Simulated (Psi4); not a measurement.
# C4H10Zn (diethylzinc (DEZ)) at PBE0/6-31G(d) (spherical functions)

What is the energy change on altering one bond length of C4H10Zn (diethylzinc (DEZ)) at PBE0/6-31G* (spherical functions)? 

The results are computed with Psi4 1.11.

## (1) The system as given

C4H10Zn has 15 atoms, charge 0, and is taken as a singlet. SMILES: `CC[Zn]CC`. The shape is that of a PBE0-D4/def2-TZVP optimisation.

Bond lengths: C1–C2 1.529 Å, C2–Zn3 1.958 Å, Zn3–C4 1.958 Å, C4–C5 1.529 Å, C1–H6 1.094 Å, C1–H7 1.096 Å, C1–H8 1.094 Å, C2–H9 1.096 Å, C2–H10 1.096 Å, C4–H11 1.096 Å, C4–H12 1.096 Å, C5–H13 1.094 Å, C5–H14 1.096 Å, C5–H15 1.094 Å. Some angles: C1–C2–Zn3 115.4°, C2–Zn3–C4 179.9°, Zn3–C4–C5 115.4°, C1–C2–H9 109.9°, C1–C2–H10 109.9°, Zn3–C2–H9 107.9°, Zn3–C2–H10 107.9°, C2–C1–H6 112.0°, C2–C1–H7 112.0°, C2–C1–H8 112.0°.

## (2) The energy at PBE0/6-31G(d) (spherical functions)

Contents of job.inp:

```
memory 1600 MB

molecule mol {
  0 1
  C      0.235270     1.980200     1.807360
  C      1.039000     0.686130     1.679060
  Zn     0.521310    -0.479880     0.193880
  C      0.000380    -1.642790    -1.292580
  C     -1.157340    -1.131600    -2.150140
  H     -0.830540     1.786550     1.957870
  H      0.570280     2.589730     2.654020
  H      0.320050     2.604740     0.913570
  H      0.961770     0.105170     2.605510
  H      2.104800     0.917890     1.568710
  H     -0.247790    -2.627070    -0.878570
  H      0.885570    -1.805020    -1.918630
  H     -0.929610    -0.166540    -2.611560
  H     -1.402420    -1.823120    -2.963990
  H     -2.070730    -0.994400    -1.564490
  units angstrom
  symmetry c1
  no_reorient
  no_com
}

set globals {
  puream true
  e_convergence 1e-09
  d_convergence 1e-08
  scf_type pk
  dft_radial_points 99
  dft_spherical_points 590
}

result, w = energy("pbe0/6-31G*", return_wfn=True)
oeprop(w, "QUADRUPOLE", "WIBERG_LOWDIN_INDICES", "DIPOLE", title="PBE0")
print_variables()
```

Command:

```bash
psi4 -n 1 job.inp job.out
```

job.out:

```text
[...]
  Running in c1 symmetry.
[...]
  Nuclear repulsion =  319.733305634283340
[...]
  Multiplicity = 1
[...]
  Nalpha       = 32
  Nbeta        = 32
[...]
    Number of basis functions: 110
[...]
   @RKS iter   1: -1934.74264101555150   -1.31850e+00   2.70848e-02 ADIIS/DIIS
[...]
   @RKS iter  13: -1937.04621365143930   -6.59384e-12   4.22157e-09 DIIS
[...]
    Orbital Energies [Eh]
    ---------------------
    Doubly Occupied:
       1A   -347.578431     2A    -42.340888     3A    -37.285941
       4A    -37.285864     5A    -37.285592     6A    -10.205613
       7A    -10.205612     8A    -10.194918     9A    -10.194897
      10A     -4.850337    11A     -3.225802    12A     -3.225238
      13A     -3.222555    14A     -0.754798    15A     -0.751892
      16A     -0.613634    17A     -0.605719    18A     -0.469943
      19A     -0.468466    20A     -0.463862    21A     -0.457690
      22A     -0.457601    23A     -0.434851    24A     -0.421947
      25A     -0.410183    26A     -0.407322    27A     -0.364794
      28A     -0.356156    29A     -0.340485    30A     -0.334689
      31A     -0.287118    32A     -0.230702
[...]
  @RKS Final Energy: -1937.04621365143930
   => Energetics <=
    Nuclear Repulsion Energy =            319.7333056342833402
    One-Electron Energy =               -3330.9081317236709765
    Two-Electron Energy =                1146.8668906853290537
    DFT Exchange-Correlation Energy =     -72.7382782473805491
    Empirical Dispersion Energy =           0.0000000000000000
    VV10 Nonlocal Energy =                  0.0000000000000000
    Total Energy =                      -1937.0462136514393023
[...]
 Multipole Moments:
 ------------------------------------------------------------------------------------
     Multipole            Electronic (a.u.)      Nuclear  (a.u.)        Total (a.u.)
 ------------------------------------------------------------------------------------
 L = 1.  Multiply by 2.5417464519 to convert [e a0] to [Debye]
 Dipole X            :        -29.6176984           29.6772795            0.0595812
 Dipole Y            :         27.2646698          -27.3194493           -0.0547795
 Dipole Z            :        -11.0158630           11.0379659            0.0221029
 Magnitude           :                                                    0.0839002
 L = 2.  Multiply by 1.3450342976 to convert [e a0^2] to [Debye ang]
 Quadrupole XX       :       -164.3849476          133.6861095          -30.6988381
 Quadrupole XY       :        -50.8552735           50.3692610           -0.4860124
[...]
```

It took 29 s on 1 thread of Intel Xeon 6975P-C (Granite Rapids), shared host; peak memory 0.61 GiB.

## (3) The distorted shape at the same level

Contents of job.inp:

```
memory 1600 MB

molecule {
  0 1
  C     -0.826954     2.174875     2.558617
  C     -0.023224     0.880805     2.430317
  Zn    -0.540914    -0.285205     0.945137
  C     -1.061844    -1.448115    -0.541323
  C     -2.219564    -0.936925    -1.398883
  H     -1.892764     1.981225     2.709127
  H     -0.491944     2.784405     3.405277
  H     -0.742174     2.799415     1.664827
  H     -0.100454     0.299845     3.356767
  H      1.042576     1.112565     2.319967
  H     -1.310014    -2.432395    -0.127313
  H      0.885570    -1.805020    -1.918630
  H     -1.991834     0.028135    -1.860303
  H     -2.464644    -1.628445    -2.212733
  H     -3.132954    -0.799725    -0.813233
  units angstrom
  symmetry c1
  no_reorient
  no_com
}

set {
  puream               true
  e_convergence        1e-09
  d_convergence        1e-08
  scf_type             pk
  dft_radial_points    99
  dft_spherical_points 590
}

energy_value, wavefunction = energy('pbe0/6-31G*', return_wfn=True)
oeprop(wavefunction, 'QUADRUPOLE', 'LOWDIN_CHARGES', 'MULLIKEN_CHARGES')
print_variables()
```

Command:

```bash
psi4 -n 1 job.inp job.out
```

job.out, shortened:

```text
[...]
  Running in c1 symmetry.
[...]
  Nuclear repulsion =  315.302234777066076
[...]
  Multiplicity = 1
[...]
  Nalpha       = 32
  Nbeta        = 32
[...]
    Number of basis functions: 110
[...]
   @RKS iter   1: -1934.19631597863122   -1.05670e+00   2.74659e-02 DIIS/ADIIS
[...]
   @RKS iter  16: -1936.87739424092547    6.82121e-13   2.57945e-09 DIIS
[...]
  @RKS Final Energy: -1936.87739424092547
   => Energetics <=
    Nuclear Repulsion Energy =            315.3022347770660758
    One-Electron Energy =               -3321.0739726684405468
    Two-Electron Energy =                1141.4761073446243245
    DFT Exchange-Correlation Energy =     -72.5817636941754074
    Empirical Dispersion Energy =           0.0000000000000000
    VV10 Nonlocal Energy =                  0.0000000000000000
    Total Energy =                      -1936.8773942409254687
[...]
 Multipole Moments:
 ------------------------------------------------------------------------------------
     Multipole            Electronic (a.u.)      Nuclear  (a.u.)        Total (a.u.)
 ------------------------------------------------------------------------------------
 L = 1.  Multiply by 2.5417464519 to convert [e a0] to [Debye]
 Dipole X            :         96.0315582          -96.7834044           -0.7518462
 Dipole Y            :          4.3370745           -4.1428560            0.1942185
 Dipole Z            :        -99.9448243          100.4771746            0.5323503
 Magnitude           :                                                    0.9414831
 L = 2.  Multiply by 1.3450342976 to convert [e a0^2] to [Debye ang]
 Quadrupole XX       :       -304.3716213          275.1074827          -29.2641386
 Quadrupole XY       :        -60.3301860           62.1404421            1.8102561
[...]
  Mulliken Charges: (a.u.)
   Center  Symbol    Alpha    Beta     Spin     Total
[...]
```

Wall time 41 s (1 thread of Intel Xeon 6975P-C (Granite Rapids), shared host); peak memory 0.61 GiB.

## (4) Results

At PBE0/6-31G* (spherical functions):

```
                                                          quantity           value
                                         first shape: total energy  -1937.04621 Eh
                                        first shape: dipole moment          0.21 D
                                          first shape: HOMO energy        -6.28 eV
                                          first shape: LUMO energy         0.16 eV
                                        first shape: HOMO–LUMO gap         6.43 eV
                                     distorted shape: total energy  -1936.87739 Eh
                                    distorted shape: dipole moment          2.39 D
                                      distorted shape: HOMO energy        -6.09 eV
                                      distorted shape: LUMO energy        -2.27 eV
                                    distorted shape: HOMO–LUMO gap         3.82 eV
energy change with the C4–H12 bond stretched from 1.096 to 2.412 Å        4.594 eV
```

In words: One bond (distorted shape) is far stretched, which a spin-restricted single reference describes badly; a broken-symmetry solution may lie lower. With the C4–H12 bond stretched from 1.096 to 2.412 Å the energy rises by 4.59 eV (443 kJ/mol). The first shape isn't relaxed at this level, so the change isn't measured from a minimum. A restricted reference can't describe the breaking bond well at this length. Mulliken charges (distorted shape) run from -0.64 on C2 to +0.51 on Zn3.
